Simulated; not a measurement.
# SnH2: which structure is lowest, part 2 of 4

Aim: relax 2 candidate structures of SnH2 by the same steps and rank them by energy.

DFT PBE, scalar-relativistic, plane waves, PAW. Earlier steps stand in the parts before.

### 4 Relaxing cell and atoms (candidate A)

File input.yaml:

```yaml
crystal:
  lattice:
    - [3.3387207154, 0.0, 0.0]
    - [-1.6693603577, 2.8914169557, 0.0]
    - [0.0, 0.0, 8.1588677215]
  atoms:
    - { symbol: Sn, position: [0.0, 0.0, 0.25] }
    - { symbol: Sn, position: [0.0, 0.0, 0.75] }
    - { symbol: H, position: [0.3333333333, 0.6666666667, 0.3867841435] }
    - { symbol: H, position: [0.6666666667, 0.3333333333, 0.8867841435] }
    - { symbol: H, position: [0.3333333333, 0.6666666667, 0.1132158565] }
    - { symbol: H, position: [0.6666666667, 0.3333333333, 0.6132158565] }
basis:
  ecutwfc: 420
kpoints:
  mp_grid: { grid: [12, 12, 6] }
hamiltonian:
  xc: pbe
scf:
  occupations: { method: gaussian, width: 0.1 }
output:
  forces: true
  stress: true
  eigenvalues: true
relax:
  adjacent_minimum: "off"
  f_tol: 0.01
  max_steps: 80
  cell: { stress_tol: 0.05 }
```

Launch:

```sh
dft run input.yaml --threads 1 --pin off --max-ram 2560MiB --backend cpu --events-out ev --progress --plain --runs-dir out
```

The log of the run:

```text
Warning: RAYON_NUM_THREADS=1 ignored (pool sized by the plan → 1); use --threads N
Engine: dft, x86_64-unknown-linux-gnu
Pseudopotentials: kind: paw
Pseudopotential: Sn, paw, valence charge 14, recommended cutoff 420 eV (normal), Sn.paw
Pseudopotential: H, paw, valence charge 1, recommended cutoff 420 eV (normal), H.paw
Functional definition: PBE
  parameter kappa = 0.804
  parameter beta = 0.06672455060314922
  exchange = pbe_x(kappa = kappa, mu = beta*pi^2/3)
  correlation = pbe_c(beta = beta)
Crystal: 6 atoms, lattice volume = 78.763 Å³
Basis set: ecut = 420 eV, 1563 PW (Γ), exchange–correlation on 48×48×120 points (8 copies of the dense FFT grid, shifted against one another)
Bands: 22, of which v1, the nominal top of the filled ones, is band 16 counted from 1 (15 counted from 0)
Symmetry: 24 space group operations
Space group: P63/mmc (ITA 194), of the structure as read, at distance tolerance 4.3e-5 Å
k-points: 76 of 864
Non-local potential: Sn, projectors of the file, l = 0: 2, l = 1: 2, l = 2: 2, l = 3: 2
Non-local potential: H, projectors of the file, l = 0: 2, l = 1: 1
PAW form: soft (Blöchl's): semilocal exchange-correlation on the pseudo side does not see the compensation charge
PAW one-centre angular grid: Sn, 590 points (default); XC on 64 Gauss nodes
PAW one-centre angular grid: H, 110 points (default); XC on 64 Gauss nodes
Initial density: superposition of atomic densities (neutral atoms: chi_scale 0, normalization atom), corrected by the library's trained network
Initial wavefunctions: pseudopotential atomic-orbital guess
Functional: x = pbe(κ = 0.804, μ = 0.2195149727645171), c = pbe(β = 0.06672455060314922)
SCF iter   1: F=—  HF=-12108.545985 eV  |F-HF|=—  |Δ(HF+E_count)|=         —  Δρ=2.98e-3  dr2=1.11e-2  ethr=1.77e-3  ⟨swp⟩=6.0  Hψ=8200  notcnv=0
preconditioner: auto → Kerker (q_TF=auto, 2.348 Å⁻¹)  [metal: Δε(μ)=0.035 eV  Ē_g=19.017 eV  σ=0.100 eV  W_gap=0.19  n_scr=24 (ndim 8)  ℏωp=23.7 eV  f_vac=0.000  D(μ)=0.99/eV (n_scr^D=2)]
SCF iter   2: F=—  HF=-12108.544086 eV  |F-HF|=—  |Δ(HF+E_count)|=   1.90e-3  Δρ=1.84e-3  dr2=5.73e-3  ethr=3.48e-5  ⟨swp⟩=2.0  Hψ=3222  notcnv=0
SCF iter   3: F=—  HF=-12108.543493 eV  |F-HF|=—  |Δ(HF+E_count)|=   5.93e-4  Δρ=9.38e-4  dr2=9.12e-4  ethr=1.79e-5  ⟨swp⟩=2.1  Hψ=2708  notcnv=0
SCF iter   4: F=—  HF=-12108.543124 eV  |F-HF|=—  |Δ(HF+E_count)|=   3.69e-4  Δρ=4.18e-4  dr2=2.61e-4  ethr=2.85e-6  ⟨swp⟩=2.4  Hψ=2775  notcnv=0
SCF iter   5: F=—  HF=-12108.543085 eV  |F-HF|=—  |Δ(HF+E_count)|=   3.86e-5  Δρ=2.32e-4  dr2=2.37e-5  ethr=8.16e-7  ⟨swp⟩=2.0  Hψ=2774  notcnv=0
SCF iter   6: F=—  HF=-12108.543071 eV  |F-HF|=—  |Δ(HF+E_count)|=   1.41e-5  Δρ=2.85e-5  dr2=5.42e-7  ethr=7.41e-8  ⟨swp⟩=2.0  Hψ=2694  notcnv=0
SCF iter   7: F=-12108.543071 eV  HF=-12108.543071 eV  |F-HF|=3.21e-8  |Δ(HF+E_count)|=   2.29e-7  Δρ=7.77e-6  dr2=3.81e-8  ethr=3.13e-10  ⟨swp⟩=8.1  Hψ=8291  notcnv=0
SCF 1 converged in 7 iterations: F = -12108.543071 eV  dr2 = 3.81e-8
relax step   1: F+E_penalty+E_count = -12108.54307121 eV  Δ(F+E_penalty+E_count) = +0.000e0 eV  max|allowed force component| = 2.657e-2 eV/Å  Δτ_max = 0.0000 Å  P = -0.549 GPa  Ω = 78.763 Å³  (7 SCF iters, dr2 threshold 1.00e-7 eV, accepted)
Crystal: 6 atoms, lattice volume = 77.569 Å³
Basis set: ecut = 420 eV, 1553 PW (Γ), exchange–correlation on 48×48×120 points (8 copies of the dense FFT grid, shifted against one another)
Initial density: handed on by an earlier stage of this run
Initial wavefunctions: those handed on with the density
iter 1 solved again at ethr=5.57e-5 eV; its pass at ethr=3.10e-3 eV (dr2=1.78e-2 eV) is discarded
SCF iter   1: F=—  HF=-12108.535975 eV  |F-HF|=—  |Δ(HF+E_count)|=         —  Δρ=3.46e-3  dr2=1.86e-2  ethr=5.57e-5  ⟨swp⟩=2.0  Hψ=9908  notcnv=0
preconditioner: auto → Resta (q_TF=auto, 2.354 Å⁻¹)  ε∞=2.5  [insulator: Δε(μ)=0.111 eV  Ē_g=19.204 eV  σ=0.100 eV  W_gap=0.56  n_scr=24 (ndim 8)  ℏωp=23.8 eV  f_vac=0.000  D(μ)=0.64/eV (n_scr^D=2)  ε∞_Penn≈2.5]
SCF iter   2: F=—  HF=-12108.531371 eV  |F-HF|=—  |Δ(HF+E_count)|=   4.60e-3  Δρ=1.85e-3  dr2=5.25e-3  ethr=5.57e-5  ⟨swp⟩=1.4  Hψ=1781  notcnv=0
SCF iter   3: F=—  HF=-12108.529802 eV  |F-HF|=—  |Δ(HF+E_count)|=   1.57e-3  Δρ=2.36e-4  dr2=4.27e-5  ethr=1.64e-5  ⟨swp⟩=2.0  Hψ=2082  notcnv=0
SCF iter   4: F=—  HF=-12108.529832 eV  |F-HF|=—  |Δ(HF+E_count)|=   2.92e-5  Δρ=7.90e-5  dr2=3.82e-6  ethr=1.33e-7  ⟨swp⟩=2.0  Hψ=2884  notcnv=0
SCF iter   5: F=-12108.529832 eV  HF=-12108.529832 eV  |F-HF|=9.70e-8  |Δ(HF+E_count)|=   1.39e-8  Δρ=9.40e-6  dr2=4.52e-8  ethr=1.87e-9  ⟨swp⟩=7.0  Hψ=8305  notcnv=0
SCF 2 converged in 5 iterations: F = -12108.529832 eV  dr2 = 4.52e-8
relax step   2: F+E_penalty+E_count = -12108.52983164 eV  Δ(F+E_penalty+E_count) = +1.324e-2 eV  max|allowed force component| = 9.735e-2 eV/Å  Δτ_max = 0.0204 Å  P = +2.462 GPa  Ω = 77.569 Å³  energy of the carried Pulay correction = +9.727e-4 eV  (5 SCF iters, dr2 threshold 6.00e-7 eV, rejected (line search))
Crystal: 6 atoms, lattice volume = 79.294 Å³
iter 1 solved again at ethr=1.72e-5 eV; its pass at ethr=3.10e-3 eV (dr2=5.50e-3 eV) is discarded
SCF iter   1: F=—  HF=-12108.561552 eV  |F-HF|=—  |Δ(HF+E_count)|=         —  Δρ=1.95e-3  dr2=5.79e-3  ethr=1.72e-5  ⟨swp⟩=2.4  Hψ=10477  notcnv=0
preconditioner: auto → Kerker (q_TF=auto, 2.345 Å⁻¹)  [metal: Δε(μ)=0.020 eV  Ē_g=19.056 eV  σ=0.100 eV  W_gap=0.11  n_scr=24 (ndim 8)  ℏωp=23.6 eV  f_vac=0.000  D(μ)=0.93/eV (n_scr^D=2)]
SCF iter   2: F=—  HF=-12108.560811 eV  |F-HF|=—  |Δ(HF+E_count)|=   7.41e-4  Δρ=1.31e-3  dr2=3.20e-3  ethr=1.72e-5  ⟨swp⟩=1.0  Hψ=1672  notcnv=0
SCF iter   3: F=—  HF=-12108.559920 eV  |F-HF|=—  |Δ(HF+E_count)|=   8.91e-4  Δρ=3.19e-4  dr2=2.42e-4  ethr=9.99e-6  ⟨swp⟩=1.9  Hψ=2033  notcnv=0
SCF iter   4: F=—  HF=-12108.559925 eV  |F-HF|=—  |Δ(HF+E_count)|=   4.97e-6  Δρ=1.01e-4  dr2=9.41e-6  ethr=7.57e-7  ⟨swp⟩=2.0  Hψ=2120  notcnv=0
SCF iter   5: F=—  HF=-12108.559931 eV  |F-HF|=—  |Δ(HF+E_count)|=   5.89e-6  Δρ=3.12e-5  dr2=6.91e-7  ethr=2.94e-8  ⟨swp⟩=2.0  Hψ=2884  notcnv=0
SCF iter   6: F=—  HF=-12108.559931 eV  |F-HF|=—  |Δ(HF+E_count)|=   2.24e-7  Δρ=7.37e-6  dr2=4.64e-8  ethr=2.16e-9  ⟨swp⟩=2.2  Hψ=2321  notcnv=0
SCF iter   7: F=—  HF=-12108.559931 eV  |F-HF|=—  |Δ(HF+E_count)|=   7.47e-8  Δρ=2.10e-6  dr2=3.44e-9  ethr=1.45e-10  ⟨swp⟩=2.0  Hψ=2125  notcnv=0
SCF iter   8: F=—  HF=-12108.559931 eV  |F-HF|=—  |Δ(HF+E_count)|=   5.56e-9  Δρ=3.24e-7  dr2=8.16e-11  ethr=1.07e-11  ⟨swp⟩=2.0  Hψ=2126  notcnv=0
SCF iter   9: F=-12108.559931 eV  HF=-12108.559931 eV  |F-HF|=0.00e0  |Δ(HF+E_count)|=  1.27e-10  Δρ=7.13e-8  dr2=4.70e-12  ethr=1.00e-12  ⟨swp⟩=5.0  Hψ=5212  notcnv=0
SCF 3 converged in 9 iterations: F = -12108.559931 eV  dr2 = 4.70e-12
relax step   3: F+E_penalty+E_count = -12108.55993064 eV  Δ(F+E_penalty+E_count) = -1.686e-2 eV  max|allowed force component| = 5.132e-3 eV/Å  Δτ_max = 0.0237 Å  P = +0.074 GPa  Ω = 79.294 Å³  energy of the carried Pulay correction = -4.286e-4 eV  (9 SCF iters, accepted)
[... from here on, the SCF cycles and remarks between the steps are left out ...]
relax step   4: F+E_penalty+E_count = -12108.56790357 eV  Δ(F+E_penalty+E_count) = -7.973e-3 eV  max|allowed force component| = 1.001e-2 eV/Å  Δτ_max = 0.0242 Å  P = +0.208 GPa  Ω = 80.801 Å³  energy of the carried Pulay correction = -1.628e-3 eV  (5 SCF iters, dr2 threshold 6.00e-7 eV, accepted)
relax step   5: F+E_penalty+E_count = -12108.57001266 eV  Δ(F+E_penalty+E_count) = -2.109e-3 eV  max|allowed force component| = 8.892e-3 eV/Å  Δτ_max = 0.0307 Å  P = +0.007 GPa  Ω = 83.234 Å³  energy of the carried Pulay correction = -3.517e-3 eV  (6 SCF iters, dr2 threshold 4.35e-7 eV, accepted)
relax step   6: F+E_penalty+E_count = -12108.56981565 eV  Δ(F+E_penalty+E_count) = +1.970e-4 eV  max|allowed force component| = 5.848e-3 eV/Å  Δτ_max = 0.0080 Å  P = +0.021 GPa  Ω = 83.658 Å³  energy of the carried Pulay correction = -3.840e-3 eV  (8 SCF iters, accepted)
relax step   7: F+E_penalty+E_count = -12108.56977409 eV  Δ(F+E_penalty+E_count) = +4.155e-5 eV  max|allowed force component| = 3.629e-4 eV/Å  Δτ_max = 0.0002 Å  P = -0.001 GPa  Ω = 83.738 Å³  energy of the carried Pulay correction = -3.901e-3 eV  (4 SCF iters, dr2 threshold 1.08e-8 eV, accepted)
relax step   8: F+E_penalty+E_count = -12108.57555752 eV  Δ(F+E_penalty+E_count) = -5.783e-3 eV  max|allowed force component| = 6.451e-4 eV/Å  Δτ_max = 0.0000 Å  P = +0.040 GPa  Ω = 83.738 Å³  stress off target by 1.11e-1 GPa  SCF on the basis re-selected at this cell (its energy is not comparable with the rows above)  (6 SCF iters)
relax step   9: F+E_penalty+E_count = -12108.57526709 eV  Δ(F+E_penalty+E_count) = +2.904e-4 eV  max|allowed force component| = 4.456e-4 eV/Å  Δτ_max = 0.0105 Å  P = +0.024 GPa  Ω = 84.565 Å³  energy of the carried Pulay correction = -6.442e-4 eV  (6 SCF iters, dr2 threshold 3.06e-8 eV, accepted)
relax step  10: F+E_penalty+E_count = -12108.57508574 eV  Δ(F+E_penalty+E_count) = +1.814e-4 eV  max|allowed force component| = 3.659e-5 eV/Å  Δτ_max = 0.0027 Å  P = -0.007 GPa  Ω = 84.819 Å³  energy of the carried Pulay correction = -8.444e-4 eV  (7 SCF iters, accepted)
iter 1 solved again at ethr=2.23e-7 eV; its pass at ethr=3.10e-3 eV (dr2=7.15e-5 eV) is discarded
SCF iter   1: F=—  HF=-12108.575864 eV  |F-HF|=—  |Δ(HF+E_count)|=         —  Δρ=8.35e-5  dr2=2.39e-7  ethr=2.23e-7  ⟨swp⟩=2.9  Hψ=12190  notcnv=0
preconditioner: auto → Kerker (q_TF=auto, 2.319 Å⁻¹)  [metal: Δε(μ)=0.015 eV  Ē_g=19.013 eV  σ=0.100 eV  W_gap=0.08  n_scr=24 (ndim 8)  ℏωp=22.8 eV  f_vac=0.000  D(μ)=1.02/eV (n_scr^D=4)]
SCF iter   2: F=—  HF=-12108.575956 eV  |F-HF|=—  |Δ(HF+E_count)|=   9.22e-5  Δρ=4.28e-5  dr2=6.54e-8  ethr=7.48e-10  ⟨swp⟩=2.6  Hψ=3014  notcnv=0
SCF iter   3: F=—  HF=-12108.575988 eV  |F-HF|=—  |Δ(HF+E_count)|=   3.22e-5  Δρ=2.41e-6  dr2=5.99e-10  ethr=2.04e-10  ⟨swp⟩=2.0  Hψ=2129  notcnv=0
SCF iter   4: F=—  HF=-12108.575988 eV  |F-HF|=—  |Δ(HF+E_count)|=   6.83e-8  Δρ=4.70e-7  dr2=1.53e-10  ethr=1.00e-12  ⟨swp⟩=6.2  Hψ=7167  notcnv=0
SCF iter   5: F=-12108.575988 eV  HF=-12108.575988 eV  |F-HF|=3.64e-11  |Δ(HF+E_count)|=   1.44e-9  Δρ=1.25e-7  dr2=1.66e-11  ethr=1.00e-12  ⟨swp⟩=5.0  Hψ=5172  notcnv=0
SCF 11 converged in 5 iterations: F = -12108.575988 eV  dr2 = 1.66e-11
relax step  11: F+E_penalty+E_count = -12108.57598846 eV  Δ(F+E_penalty+E_count) = -9.027e-4 eV  max|allowed force component| = 1.208e-4 eV/Å  Δτ_max = 0.0000 Å  P = -0.005 GPa  Ω = 84.819 Å³  stress off target by 1.41e-2 GPa  SCF on the basis re-selected at this cell (its energy is not comparable with the rows above)  (5 SCF iters)
basis re-selected at this cell: Δ(F+E_penalty+E_count) = -9.027e-4 eV, ΔP = +0.002 GPa vs the last step (what re-selecting the basis moved, of the pressure what is left beyond the Pulay correction that the steps carried, after the strain that the cell walked since its last selection, with what the two solves' SCF thresholds leave and, on support functions, any second-order correction that the steps lacked; it is no measure of the basis error at this ecutwfc). This SCF's stress stands 1.41e-2 GPa from its target on what of the cell is left free (relax.cell.stress_tol is 5.00e-2 GPa) and its largest allowed force component is 1.21e-4 eV/Å (relax.f_tol is 1.00e-2 eV/Å): within both
SCF converged after 5 iterations
Free energy (F): -12108.575988 eV
Harris-Foulkes:  -12108.575988 eV  (|F-HF|=3.64e-11)
Internal energy: -12108.570889 eV  (E = F + TS)
E sigma→0 (E₀):  -12108.573439 eV
Entropy (-TS):   -0.005099 eV (-0.850 meV/atom)
Fermi energy:    6.517360 eV
--- Per-component energies (eV) ---
  E_band       = -285.273746
  E_kinetic    = 422.331708
  E_local      = -2424.451010  (includes V_loc(G=0)·N_el)
  E_nonlocal   = -59.690213
  E_hartree    = 1361.113365
  E_xc         = -799.563648
  E_vxc        = -236.337957  (∫ρ·V_xc dr)
  E_paw        = -8272.476831  (= ΣΔE_a)
  E_vpaw       = -709.348726  (= ΣTr[D̂ρ^β])
  E_aug_tail   = -0.004139  (compensation charges beyond the density's cutoff)
  E_ewald      = -2335.830122
  E_smearing   = -0.005099  (= −TS)
  E_closure    = 0.000000  (closes the sum)
  Σ components = -12108.575988   (vs F -12108.575988, Δ=0.00e0)
--- Forces (eV/Å), atoms counted from 1 ---
  atom   1  Sn     0.00000000     0.00000000     0.00000000
  atom   2  Sn     0.00000000    -0.00000000     0.00000000
  atom   3  H      0.00000000    -0.00000000    -0.00012077
  atom   4  H      0.00000000     0.00000000    -0.00012077
  atom   5  H      0.00000000    -0.00000000     0.00012077
  atom   6  H      0.00000000     0.00000000     0.00012077
  max |Σ_I F_I| component: 1.45e-19 eV/Å
--- Stress (GPa, compression-positive) ---
       -0.014078       0.000000       0.000000
        0.000000      -0.014078       0.000000
        0.000000       0.000000       0.013682
  P = ⅓ Tr σ = -0.0048 GPa (-0.048 kbar)
--- Band table (eV; the first three rows and the last of 76) ---
  k-point 0: bands = ["-15.3000", "-15.2940", "-15.2518", "-15.2518", "-15.2517", "-15.2517", "-15.1617", "-15.1617", "-15.1605", "-15.1605", "-4.7747", "-4.3384", "0.3369", "2.2411", "7.5613", "9.7593", "11.8916", "13.3472", "13.3472", "13.6432", "13.6432", "13.8712"]
  k-point 1: bands = ["-15.2996", "-15.2944", "-15.2518", "-15.2518", "-15.2517", "-15.2517", "-15.1616", "-15.1616", "-15.1606", "-15.1606", "-4.7497", "-4.3731", "0.4446", "2.0757", "7.7780", "9.6785", "11.9420", "13.3656", "13.3656", "13.6218", "13.6218", "13.6995"]
  k-point 2: bands = ["-15.2985", "-15.2955", "-15.2518", "-15.2518", "-15.2517", "-15.2517", "-15.1614", "-15.1614", "-15.1608", "-15.1608", "-4.6790", "-4.4629", "0.7461", "1.6694", "8.3137", "9.4115", "12.1203", "13.1173", "13.4168", "13.4168", "13.5645", "13.5645"]
  k-point 75: bands = ["-15.2367", "-15.2367", "-15.2192", "-15.2192", "-15.1940", "-15.1940", "-15.1813", "-15.1813", "-15.1697", "-15.1697", "0.5850", "0.5850", "1.3409", "1.3409", "4.1416", "4.1416", "4.9793", "4.9793", "8.0660", "8.0660", "11.2893", "11.2893"]
--- Relaxed structure (9 steps of the walk, 8 accepted, 2 SCFs on fresh bases) ---
  F+E_penalty+E_count = -12108.57598846 eV   max|allowed force component| = 1.208e-4 eV/Å   (the final SCF, on the basis selected at the relaxed cell)
  cell:  # Å, volume = 84.8186 Å³
    - [3.3146054757113834, 0.0, 0.0]
    - [-1.6573027378556917, 2.8705325454890622, 0.0]
    - [0.0, 0.0, 8.914498014505597]
  atoms:
    - { symbol: Sn, position: [2.9115051562749263e-32, 1.818412504579261e-32, 0.25] }
    - { symbol: Sn, position: [-1.283737596690779e-32, -1.218935854717966e-32, 0.7500000000000001] }
    - { symbol: H, position: [0.33333333333333337, 0.6666666666666667, 0.3745845009938997] }
    - { symbol: H, position: [0.6666666666666667, 0.33333333333333337, 0.8745845009939] }
    - { symbol: H, position: [0.33333333333333337, 0.6666666666666667, 0.12541549900610033] }
    - { symbol: H, position: [0.6666666666666667, 0.33333333333333337, 0.6254154990061003] }
```

Run time: 37 s. Hardware: 1 thread of Intel Xeon 6975P-C (Granite Rapids), shared host; peak memory 0.47 GiB.

Step by step:

| step | energy from step 1 (eV/cell) | largest force component (eV/Å) | pressure (GPa) | volume (Å³) |
| --- | --- | --- | --- | --- |
| 1 | 0.0000 | 0.0266 | -0.55 | 78.76 |
| 2 | 0.0132 | 0.0974 | 2.46 | 77.57 |
| 3 | -0.0169 | 0.0051 | 0.07 | 79.29 |
| 4 | -0.0248 | 0.0100 | 0.21 | 80.80 |
| 5 | -0.0269 | 0.0089 | 0.01 | 83.23 |
| 6 | -0.0267 | 0.0058 | 0.02 | 83.66 |
| 7 | -0.0267 | 0.0004 | 0.00 | 83.74 |
| 8 | -0.0325 | 0.0006 | 0.04 | 83.74 |
| 9 | -0.0322 | 0.0004 | 0.02 | 84.56 |
| 10 | -0.0320 | 0.0000 | -0.01 | 84.82 |
| 11 | -0.0329 | 0.0001 | 0.00 | 84.82 |

Step 1 is the start. Steps 8, 11 each repeat the geometry before them on a plane-wave basis chosen anew, so the energy can jump there without any move. Step 2 was tried and not accepted.

|  | before | after | change |
| --- | --- | --- | --- |
| a (Å) | 3.339 | 3.315 | -0.7 % |
| b (Å) | 3.339 | 3.315 | -0.7 % |
| c (Å) | 8.159 | 8.914 | +9.3 % |
| volume (Å³/atom) | 13.13 | 14.14 | +7.7 % |
| shortest distance (Å) | 2.227 | 2.213 | -0.7 % |
| space group (0.01 Å) | P6_3/mmc | P6_3/mmc | same |

The run keeps the 24 symmetry operations of the start, so it could not have lowered the symmetry.

### 5 Changing settings: mp_grid.grid [4, 4, 2], mp_grid.shift [0.5, 0.5, 0.5]

File input.yaml:

```yaml
crystal:
  lattice:
    - [3.3146054757, 0.0, 0.0]
    - [-1.6573027379, 2.8705325455, 0.0]
    - [0.0, 0.0, 8.9144980145]
  atoms:
    - { symbol: Sn, position: [0.0, 0.0, 0.25] }
    - { symbol: Sn, position: [0.0, 0.0, 0.75] }
    - { symbol: H, position: [0.3333333333, 0.6666666667, 0.374584501] }
    - { symbol: H, position: [0.6666666667, 0.3333333333, 0.874584501] }
    - { symbol: H, position: [0.3333333333, 0.6666666667, 0.125415499] }
    - { symbol: H, position: [0.6666666667, 0.3333333333, 0.625415499] }
basis:
  ecutwfc: 420
kpoints:
  mp_grid: { grid: [4, 4, 2], shift: [0.5, 0.5, 0.5] }
hamiltonian:
  xc: pbe
scf:
  occupations: { method: gaussian, width: 0.1 }
output:
  forces: true
  eigenvalues: true
  stress: true
```

Launch:

```sh
dft run input.yaml --threads 1 --pin off --max-ram 2560MiB --backend cpu --events-out ev --progress --plain --runs-dir out
```

The log of the run, cut to the lines that bear on the results:

```text
Warning: crystal.symmetry: narrowed to the stabiliser of the k-point mesh — unitary ops 24 → 8; excluded 16 operations that carry a point of the 4×4×2 mesh (shift [0.5, 0.5, 0.5]) off the mesh (the run samples exactly the mesh kpoints.mp_grid names, as under crystal.symmetry.detect: [...]
Warning: RAYON_NUM_THREADS=1 ignored (pool sized by the plan → 1); use --threads N
[...]
[... 3 set-up lines as earlier in the session ...]
[...]
--- Forces (eV/Å), atoms counted from 1 ---
  atom   1  Sn    -0.18843863     0.10879509     0.00000000
  atom   2  Sn     0.18843863    -0.10879509     0.00000000
  atom   3  H      0.10447074    -0.06031621     0.07555256
  atom   4  H     -0.10447074     0.06031621     0.07555256
  atom   5  H      0.10447074    -0.06031621    -0.07555256
  atom   6  H     -0.10447074     0.06031621    -0.07555256
[...]
--- Stress (GPa, compression-positive) ---
       -1.819077       5.779934       0.000000
        5.779934       4.855015       0.000000
        0.000000       0.000000       0.780853
  P = ⅓ Tr σ = 1.2723 GPa (12.723 kbar)
--- Band table (eV; the first three rows and the last of 6) ---
[... band rows left out ...]
[...]
```

Run time: 0.58 s. Hardware: 1 thread of Intel Xeon 6975P-C (Granite Rapids), shared host; peak memory 0.34 GiB.

```tsv
run	ending	energy change	pressure (GPa)	gap (eV)	force (eV/Å)	cycles	time
step 4	converged	0	0.0	0.00	0.00	-	37 s
variant	converged	+17.1 meV/atom	1.3	0.00	0.22	6	0.58 s
```

Changing the k-point mesh moves the energy by +17.1 meV/atom, and the pressure goes from 0.0 to 1.3 GPa and the largest force goes from 0.00 to 0.22 eV/Å. The energy is not variational in the mesh, so the sign tells nothing. The variant is not converged in its settings.

(Part 2 of 4 ends here.)
